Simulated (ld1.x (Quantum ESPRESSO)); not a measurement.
# A PAW potential for selenium, from input to tests, part 2 of 2

Aim: build the potential from the settings below, then test how well it stands in for the atom: other configurations, scattering, ghost states and the plane-wave cutoff that it needs.

ld1.x (Quantum ESPRESSO) 7.5; PBEsol, scalar-relativistic. Step numbers count through all parts.

### Step 3. Configuration tests

Se.test.in reads:

```
 &input
   title='Se', zed=34., rel=1, dft='PBESOL', iswitch=2,
   config='[Ar] 3d10 4s2 4p4'
 /
 &test
   file_pseudo='Se.UPF', nconf=8,
   configts(1)='3s2 3p6 3d10 4s2 4p4',
   configts(2)='3s2 3p6 3d10 4s2 4p3',
   configts(3)='3s2 3p6 3d10 4s2 4p2',
   configts(4)='3s2 3p6 3d10 4s2 4p1',
   configts(5)='3s2 3p5 3d10 4s2 4p4',
   configts(6)='3s2 3p6 3d10 4s2 4p3.5',
   configts(7)='3s2 3p6 3d10 4s0 4p6',
   configts(8)='3s2 3p6 3d9 4s2 4p5'
 /
```

Run with:

```console
$ ld1.x < Se.test.in > Se.test.out
```

Se.test.out, the pseudopotential blocks:

```text
     ---------------------- Testing the pseudopotential ----------------------

     Se
     scalar relativistic calculation

     atomic number is 34.00   valence charge is 24.00
     dft =SLA  PW   PSX  PSC   lsd =0 sic =0 latt =0  beta=0.20 tr2=1.0E-14
     mesh =1211 r(mesh) =  99.34906 xmin = -7.00 dx = 0.01250

     n l     nl             e AE (Ry)        e PS (Ry)    De AE-PS (Ry)
     1 0     3S   1( 2.00)      -15.66185      -15.66146       -0.00039
     2 1     3P   1( 6.00)      -11.22730      -11.22680       -0.00051
     3 2     3D   1(10.00)       -3.90422       -3.90377       -0.00045
     2 0     4S   1( 2.00)       -1.27091       -1.27086       -0.00005
     3 1     4P   1( 4.00)       -0.47848       -0.47844       -0.00004

     eps = 3.2E-15  iter = 18

     Etot =   -4856.606378 Ry,   -2428.303189 Ha,  -66077.495998 eV
     Etotps =  -852.988732 Ry,    -426.494366 Ha,  -11605.502931 eV

     Ekin =     815.882779 Ry,     407.941389 Ha,   11100.650713 eV
     Encl =   -2117.551639 Ry,   -1058.775819 Ha,  -28810.757770 eV
     Ehrt =     620.912588 Ry,     310.456294 Ha,    8447.946127 eV
     Ecxc =    -172.232460 Ry,     -86.116230 Ha,   -2343.342000 eV
     (Ecc =     -26.213883 Ry,     -13.106941 Ha,    -356.658043 eV)

     ---------------------- End of pseudopotential test ----------------------

     ---------------------- Testing the pseudopotential ----------------------

     Se
     scalar relativistic calculation

     atomic number is 34.00   valence charge is 24.00
     dft =SLA  PW   PSX  PSC   lsd =0 sic =0 latt =0  beta=0.20 tr2=1.0E-14
     mesh =1211 r(mesh) =  99.34906 xmin = -7.00 dx = 0.01250

     n l     nl             e AE (Ry)        e PS (Ry)    De AE-PS (Ry)
     1 0     3S   1( 2.00)      -16.43437      -16.43424       -0.00013
     2 1     3P   1( 6.00)      -11.99967      -11.99855       -0.00112
     3 2     3D   1(10.00)       -4.67523       -4.67420       -0.00103
     2 0     4S   1( 2.00)       -1.97535       -1.97538        0.00003
     3 1     4P   1( 3.00)       -1.13318       -1.13305       -0.00013

     eps = 2.6E-15  iter = 13

     Etot =   -4855.808946 Ry,   -2427.904473 Ha,  -66066.646387 eV
     Etotps =  -852.191259 Ry,    -426.095630 Ha,  -11594.652758 eV
     dEtot_ae =       0.797432 Ry
     dEtot_ps =       0.797473 Ry,   Delta E=      -0.000041 Ry

     Ekin =     815.125406 Ry,     407.562703 Ha,   11090.346125 eV
     Encl =   -2098.827165 Ry,   -1049.413583 Ha,  -28555.998328 eV
     Ehrt =     603.156773 Ry,     301.578387 Ha,    8206.365960 eV
     Ecxc =    -171.646273 Ry,     -85.823136 Ha,   -2335.366515 eV
     (Ecc =     -26.213883 Ry,     -13.106941 Ha,    -356.658043 eV)

     ---------------------- End of pseudopotential test ----------------------

     ---------------------- Testing the pseudopotential ----------------------

     Se
     scalar relativistic calculation

     atomic number is 34.00   valence charge is 24.00
     dft =SLA  PW   PSX  PSC   lsd =0 sic =0 latt =0  beta=0.20 tr2=1.0E-14
     mesh =1211 r(mesh) =  99.34906 xmin = -7.00 dx = 0.01250

     n l     nl             e AE (Ry)        e PS (Ry)    De AE-PS (Ry)
     1 0     3S   1( 2.00)      -17.33509      -17.33552        0.00042
     2 1     3P   1( 6.00)      -12.90001      -12.89812       -0.00189
     3 2     3D   1(10.00)       -5.57281       -5.57103       -0.00178
     2 0     4S   1( 2.00)       -2.76859       -2.76878        0.00020
     3 1     4P   1( 2.00)       -1.87353       -1.87327       -0.00026

     eps = 8.6E-15  iter = 13

     Etot =   -4854.311980 Ry,   -2427.155990 Ha,  -66046.279128 eV
     Etotps =  -850.694258 Ry,    -425.347129 Ha,  -11574.285022 eV
     dEtot_ae =       2.294398 Ry
     dEtot_ps =       2.294474 Ry,   Delta E=      -0.000076 Ry

     Ekin =     813.635775 Ry,     406.817888 Ha,   11070.078674 eV
     Encl =   -2076.710369 Ry,   -1038.355185 Ha,  -28255.083989 eV
     Ehrt =     583.343023 Ry,     291.671511 Ha,    7936.786153 eV
     Ecxc =    -170.962687 Ry,     -85.481344 Ha,   -2326.065860 eV
     (Ecc =     -26.213883 Ry,     -13.106941 Ha,    -356.658043 eV)

     ---------------------- End of pseudopotential test ----------------------

     ---------------------- Testing the pseudopotential ----------------------

     Se
     scalar relativistic calculation

     atomic number is 34.00   valence charge is 24.00
     dft =SLA  PW   PSX  PSC   lsd =0 sic =0 latt =0  beta=0.20 tr2=1.0E-14
     mesh =1211 r(mesh) =  99.34906 xmin = -7.00 dx = 0.01250

     n l     nl             e AE (Ry)        e PS (Ry)    De AE-PS (Ry)
     1 0     3S   1( 2.00)      -18.34214      -18.34372        0.00158
     2 1     3P   1( 6.00)      -13.90639      -13.90377       -0.00262
     3 2     3D   1(10.00)       -6.57481       -6.57232       -0.00249
     2 0     4S   1( 2.00)       -3.62854       -3.62913        0.00059
     3 1     4P   1( 1.00)       -2.67908       -2.67874       -0.00034

     eps = 1.9E-15  iter = 11

     Etot =   -4852.040763 Ry,   -2426.020381 Ha,  -66015.377641 eV
     Etotps =  -848.423004 Ry,    -424.211502 Ha,  -11543.383025 eV
     dEtot_ae =       4.565615 Ry
     dEtot_ps =       4.565729 Ry,   Delta E=      -0.000114 Ry

     Ekin =     811.324048 Ry,     405.662024 Ha,   11038.626027 eV
     Encl =   -2051.651384 Ry,   -1025.825692 Ha,  -27914.139121 eV
     Ehrt =     562.120769 Ry,     281.060384 Ha,    7648.042679 eV
     Ecxc =    -170.216437 Ry,     -85.108219 Ha,   -2315.912610 eV
     (Ecc =     -26.213883 Ry,     -13.106941 Ha,    -356.658043 eV)

     ---------------------- End of pseudopotential test ----------------------

     ---------------------- Testing the pseudopotential ----------------------

     Se
     scalar relativistic calculation

     atomic number is 34.00   valence charge is 24.00
     dft =SLA  PW   PSX  PSC   lsd =0 sic =0 latt =0  beta=0.20 tr2=1.0E-14
     mesh =1211 r(mesh) =  99.34906 xmin = -7.00 dx = 0.01250

     n l     nl             e AE (Ry)        e PS (Ry)    De AE-PS (Ry)
     1 0     3S   1( 2.00)      -17.39525      -17.39914        0.00389
     2 1     3P   1( 5.00)      -12.94500      -12.93468       -0.01032  !
     3 2     3D   1(10.00)       -5.57970       -5.56924       -0.01046  !
     2 0     4S   1( 2.00)       -2.18074       -2.18283        0.00209
     3 1     4P   1( 4.00)       -1.27027       -1.26922       -0.00106

     eps = 4.3E-15  iter = 25

     Etot =   -4844.543658 Ry,   -2422.271829 Ha,  -65913.374330 eV
     Etotps =  -840.925124 Ry,    -420.462562 Ha,  -11441.369172 eV
     dEtot_ae =      12.062720 Ry
     dEtot_ps =      12.063609 Ry,   Delta E=      -0.000889 Ry

     Ekin =     802.108829 Ry,     401.054414 Ha,   10913.246577 eV
     Encl =   -2058.764437 Ry,   -1029.382218 Ha,  -28010.917139 eV
     Ehrt =     585.790764 Ry,     292.895382 Ha,    7970.089370 eV
     Ecxc =    -170.060280 Ry,     -85.030140 Ha,   -2313.787980 eV
     (Ecc =     -26.213883 Ry,     -13.106941 Ha,    -356.658043 eV)

     ---------------------- End of pseudopotential test ----------------------

     ---------------------- Testing the pseudopotential ----------------------

     Se
     scalar relativistic calculation

     atomic number is 34.00   valence charge is 24.00
     dft =SLA  PW   PSX  PSC   lsd =0 sic =0 latt =0  beta=0.20 tr2=1.0E-14
     mesh =1211 r(mesh) =  99.34906 xmin = -7.00 dx = 0.01250

     n l     nl             e AE (Ry)        e PS (Ry)    De AE-PS (Ry)
     1 0     3S   1( 2.00)      -16.03013      -16.02984       -0.00028
     2 1     3P   1( 6.00)      -11.59553      -11.59475       -0.00078
     3 2     3D   1(10.00)       -4.27193       -4.27122       -0.00071
     2 0     4S   1( 2.00)       -1.61014       -1.61012       -0.00002
     3 1     4P   1( 3.50)       -0.79343       -0.79335       -0.00008

     eps = 7.7E-15  iter = 11

     Etot =   -4856.289578 Ry,   -2428.144789 Ha,  -66073.185709 eV
     Etotps =  -852.671908 Ry,    -426.335954 Ha,  -11601.192314 eV
     dEtot_ae =       0.316800 Ry
     dEtot_ps =       0.316825 Ry,   Delta E=      -0.000024 Ry

     Ekin =     815.589074 Ry,     407.794537 Ha,   11096.654661 eV
     Encl =   -2108.654950 Ry,   -1054.327475 Ha,  -28689.712153 eV
     Ehrt =     612.348176 Ry,     306.174088 Ha,    8331.421364 eV
     Ecxc =    -171.954208 Ry,     -85.977104 Ha,   -2339.556186 eV
     (Ecc =     -26.213883 Ry,     -13.106941 Ha,    -356.658043 eV)

     ---------------------- End of pseudopotential test ----------------------

     ---------------------- Testing the pseudopotential ----------------------

     Se
     scalar relativistic calculation

     atomic number is 34.00   valence charge is 24.00
     dft =SLA  PW   PSX  PSC   lsd =0 sic =0 latt =0  beta=0.20 tr2=1.0E-14
     mesh =1211 r(mesh) =  99.34906 xmin = -7.00 dx = 0.01250

     n l     nl             e AE (Ry)        e PS (Ry)    De AE-PS (Ry)
     1 0     3S   1( 2.00)      -15.89678      -15.89125       -0.00553  !
     2 1     3P   1( 6.00)      -11.46096      -11.46117        0.00021
     3 2     3D   1(10.00)       -4.13259       -4.13272        0.00013
     2 0     4S   1( 0.00)       -1.38847       -1.38730       -0.00117
     3 1     4P   1( 6.00)       -0.56610       -0.56601       -0.00009

     eps = 9.8E-15  iter = 14

     Etot =   -4854.990904 Ry,   -2427.495452 Ha,  -66055.516356 eV
     Etotps =  -851.374591 Ry,    -425.687295 Ha,  -11583.541417 eV
     dEtot_ae =       1.615474 Ry
     dEtot_ps =       1.614142 Ry,   Delta E=       0.001332 Ry

     Ekin =     813.938759 Ry,     406.969379 Ha,   11074.200972 eV
     Encl =   -2109.448497 Ry,   -1054.724249 Ha,  -28700.508910 eV
     Ehrt =     616.130584 Ry,     308.065292 Ha,    8382.883652 eV
     Ecxc =    -171.995437 Ry,     -85.997718 Ha,   -2340.117131 eV
     (Ecc =     -26.213883 Ry,     -13.106941 Ha,    -356.658043 eV)

     ---------------------- End of pseudopotential test ----------------------

     ---------------------- Testing the pseudopotential ----------------------

     Se
     scalar relativistic calculation

     atomic number is 34.00   valence charge is 24.00
     dft =SLA  PW   PSX  PSC   lsd =0 sic =0 latt =0  beta=0.20 tr2=1.0E-14
     mesh =1211 r(mesh) =  99.34906 xmin = -7.00 dx = 0.01250

     n l     nl             e AE (Ry)        e PS (Ry)    De AE-PS (Ry)
     1 0     3S   1( 2.00)      -16.54905      -16.55092        0.00187
     2 1     3P   1( 6.00)      -12.09731      -12.08869       -0.00862  !
     3 2     3D   1( 9.00)       -4.75091       -4.74279       -0.00813  !
     2 0     4S   1( 2.00)       -1.43493       -1.43640        0.00147
     3 1     4P   1( 5.00)       -0.57243       -0.57176       -0.00067

     eps = 9.1E-15  iter = 15

     Etot =   -4852.808566 Ry,   -2426.404283 Ha,  -66025.824135 eV
     Etotps =  -849.193194 Ry,    -424.596597 Ha,  -11553.861996 eV
     dEtot_ae =       3.797812 Ry
     dEtot_ps =       3.795539 Ry,   Delta E=       0.002273 Ry

     Ekin =     812.628749 Ry,     406.314374 Ha,   11056.377376 eV
     Encl =   -2095.632662 Ry,   -1047.816331 Ha,  -28512.534899 eV
     Ehrt =     604.865246 Ry,     302.432623 Ha,    8229.610914 eV
     Ecxc =    -171.054526 Ry,     -85.527263 Ha,   -2327.315388 eV
     (Ecc =     -26.213883 Ry,     -13.106941 Ha,    -356.658043 eV)

     ---------------------- End of pseudopotential test ----------------------
```

The tests as a table, with energies relative to 3s2 3p6 3d10 4s2 4p4.

| valence configuration | charge | ΔE all-electron (eV) | error AE − PS (meV) |
| --- | --- | --- | --- |
| 3s2 3p6 3d10 4s2 4p3 | +1 | 10.850 | -0.6 |
| 3s2 3p6 3d10 4s2 4p2 | +2 | 31.217 | -1.0 |
| 3s2 3p6 3d10 4s2 4p1 | +3 | 62.118 | -1.6 |
| 3s2 3p5 3d10 4s2 4p4 | +1 | 164.122 | -12 |
| 3s2 3p6 3d10 4s2 4p3.5 | +0.5 | 4.310 | -0.3 |
| 3s2 3p6 3d10 4s0 4p6 | 0 | 21.980 | +18 |
| 3s2 3p6 3d9 4s2 4p5 | 0 | 51.672 | +31 |

### Step 4. Logarithmic derivatives

Taken from the files of the generation run. The phase is arctan(r·u′/u) with u = r·R, unwrapped, with energies in Ry. A pole is an energy at which the radial function vanishes at the test radius. The pseudo phase is shifted by a multiple of π to meet the all-electron one at the reference energy. Levels narrower than the energy grid can be missing from the poles. The last column is the largest difference on the grid between −1 and +1 Ry.

| channel | radius (bohr) | reference (Ry) | poles AE | poles PS | window around the reference with phases within 0.05 rad (Ry) | largest difference near zero (rad) |
| --- | --- | --- | --- | --- | --- | --- |
| s | 1.24 | -1.27 | -15.27 | -15.27 | the whole range | 0.000 |
| p | 1.24 | -0.48 | -10.69 | -10.69 | below 3.5 | 0.001 |
| d | 1.24 | -3.90 | -3.05 | -3.05 | the whole range | 0.002 |

Phases (rad) along the scan:

```csv
E (Ry),d AE,d PS,s AE,s PS
-18.00,1.375,1.375,1.284,1.284
-17.04,1.369,1.369,1.201,1.201
-16.08,1.363,1.362,0.199,0.200
-15.12,1.355,1.355,-1.609,-1.609
-14.16,1.347,1.347,-1.714,-1.714
-13.20,1.337,1.337,-1.755,-1.755
-12.24,1.326,1.326,-1.781,-1.781
-11.28,1.313,1.312,-1.803,-1.803
-10.32,1.296,1.296,-1.823,-1.823
-9.36,1.276,1.276,-1.845,-1.845
-8.40,1.249,1.248,-1.868,-1.868
-7.44,1.208,1.208,-1.895,-1.895
-6.48,1.138,1.138,-1.927,-1.927
-5.52,0.973,0.973,-1.966,-1.966
-4.56,0.125,0.125,-2.015,-2.015
-3.60,-1.381,-1.380,-2.081,-2.081
-2.64,-1.644,-1.644,-2.172,-2.172
-1.68,-1.745,-1.746,-2.305,-2.305
-0.72,-1.811,-1.812,-2.510,-2.510
0.24,-1.868,-1.869,-2.829,-2.829
1.20,-1.927,-1.929,-3.266,-3.266
2.16,-1.997,-2.001,-3.698,-3.698
3.12,-2.090,-2.095,-4.010,-4.009
4.08,-2.222,-2.232,-4.210,-4.209
```

### Step 5. Cutoff and ghost test in a Bessel basis

A separate test, outside the generator: the pseudo-atom's Hamiltonian at the reference potential is diagonalised in spherical Bessel functions j_l(qr) that vanish at 20 bohr, with q² up to the cutoff.

All-electron valence levels (Ry): 3s -15.6618, 4s -1.2709, 3p -11.2273, 4p -0.4785, 3d -3.9042. The lowest levels of each channel (Ry) by cutoff; the last column sums, over occupied levels, occupation times the distance from the level at 400 Ry. A positive value at high cutoff is not a bound level.

```csv
cutoff (Ry),s #1,s #2,p #1,p #2,d #1,f #1,Σ f·Δε (mRy)
8,-10.8742,-0.5285,-1.0791,0.0156,0.0660,0.1161,113628.6
18,-14.4224,-0.9371,-2.9795,-0.0934,0.0468,0.1161,93683.8
35,-15.4997,-1.1444,-10.6427,-0.4702,-0.8434,0.1161,34726.2
55,-15.6524,-1.2209,-11.2184,-0.4781,-3.0428,0.1161,8788.8
80,-15.6608,-1.2568,-11.2257,-0.4784,-3.8190,0.1161,892.7
120,-15.6616,-1.2706,-11.2272,-0.4785,-3.9022,0.1161,22.5
160,-15.6618,-1.2707,-11.2273,-0.4785,-3.9035,0.1161,8.2
200,-15.6619,-1.2709,-11.2273,-0.4785,-3.9040,0.1161,2.1
260,-15.6619,-1.2710,-11.2273,-0.4785,-3.9042,0.1161,0.7
350,-15.6619,-1.2710,-11.2273,-0.4785,-3.9042,0.1161,0.1
400,-15.6619,-1.2710,-11.2273,-0.4785,-3.9042,0.1161,0.0
```

The sum stays within 10 mRy from 160 Ry and within 1 mRy from 260 Ry. The sum leaves out empty levels, which can need more. Ghost test: no level below the all-electron spectrum of its channel (s, p, d, f tested).

### Step 6. Outcome

The summary covers parts 1 to 2.

```
                                                quantity                             value
               cutoffs for 10 and 1 mRy, occupied levels                 160 Ry and 260 Ry
                                            bound ghosts                        none found
                            largest test error (AE − PS)  +31 meV, for 3s2 3p6 3d9 4s2 4p5
largest phase difference near zero energy, channels read                         0.002 rad
         lowest eigenvalue of the overlap (Bessel basis)                         0.059 (s)
```

**Reading.** By total energies transferability is fair: the largest error is 31 meV on 51.7 eV, for 3s2 3p6 3d9 4s2 4p5. That test lies far up in energy; among those under 40 eV, nearer to bonding, the largest error is 18 meV. By its cutoff, 160 Ry for the looser tolerance, it is very hard. The slowest occupied level is 3d: taken alone it needs 160 Ry to come within 1 mRy, against 110 Ry for 4s. The Bessel-basis test finds no level below the valence levels. Near zero energy the phases of the channels with partial waves agree within 0.002 rad.

The run behind this took 2.5 s of wall time on one thread (processor not recorded).
